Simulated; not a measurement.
# MnO2: the cost of one run

Method: reference: DFT PBE, plane waves, PAW, scalar-relativistic, no spin polarisation.

**1. The system as given**

It takes space group P4_2/mnm (No. 136, tetragonal). The conventional cell has a = 4.563 Å, b = 4.563 Å, c = 3.108 Å, α = 90.00°, β = 90.00°, γ = 90.00°. Around O (site symmetry m2m) lie 3 Mn at 1.97 to 2.00 Å. Around Mn (site symmetry mmm) lie 6 O at 1.97 to 2.00 Å.

Coordinates:

```
CELL_PARAMETERS angstrom
4.56270 0.00000 0.00000
0.00000 4.56270 0.00000
0.00000 0.00000 3.10799
ATOMIC_POSITIONS crystal
O 0.30460 0.30460 0.00000
O 0.19540 0.80460 0.50000
O 0.69540 0.69540 0.00000
O 0.80460 0.19540 0.50000
Mn 0.00000 0.00000 0.00000
Mn 0.50000 0.50000 0.50000
```

**2. The reference run**

The input, input.yaml:

```yaml
crystal:
  lattice:
    - [4.562703, 0.0, 0.0]
    - [0.0, 4.562703, 0.0]
    - [0.0, 0.0, 3.107988]
  atoms:
    - { symbol: O, position: [0.3046, 0.3046, 0.0] }
    - { symbol: O, position: [0.1954, 0.8046, 0.5] }
    - { symbol: O, position: [0.6954, 0.6954, 0.0] }
    - { symbol: O, position: [0.8046, 0.1954, 0.5] }
    - { symbol: Mn, position: [0.0, 0.0, 0.0] }
    - { symbol: Mn, position: [0.5, 0.5, 0.5] }
  symmetry: { tolerance: 0.0003 }
kpoints:
  mp_grid: { grid: [4, 4, 6], shift: [0, 0, 0] }
magnetization:
  spin_polarized: false
scf:
  occupations: { method: cold, width: 0.1468 }
hamiltonian:
  pseudopotentials: { kind: paw }
  xc: pbe
basis:
  ecutwfc: 420
output:
  forces: true
  stress: true
  eigenvalues: true
  write_density: true
  write_potential: true
  elf: true
  volumetric_format: npy
```

Started as:

```console
dft run input.yaml --threads 1 --pin off --max-ram 2560MiB --backend cpu --events-out ev --progress --plain --runs-dir out
```

Q: Estimate wall time and peak memory on 1 thread of Intel Xeon Platinum 8488C (Sapphire Rapids), shared host.

About 2.4 s, with a peak of 0.41 GiB.
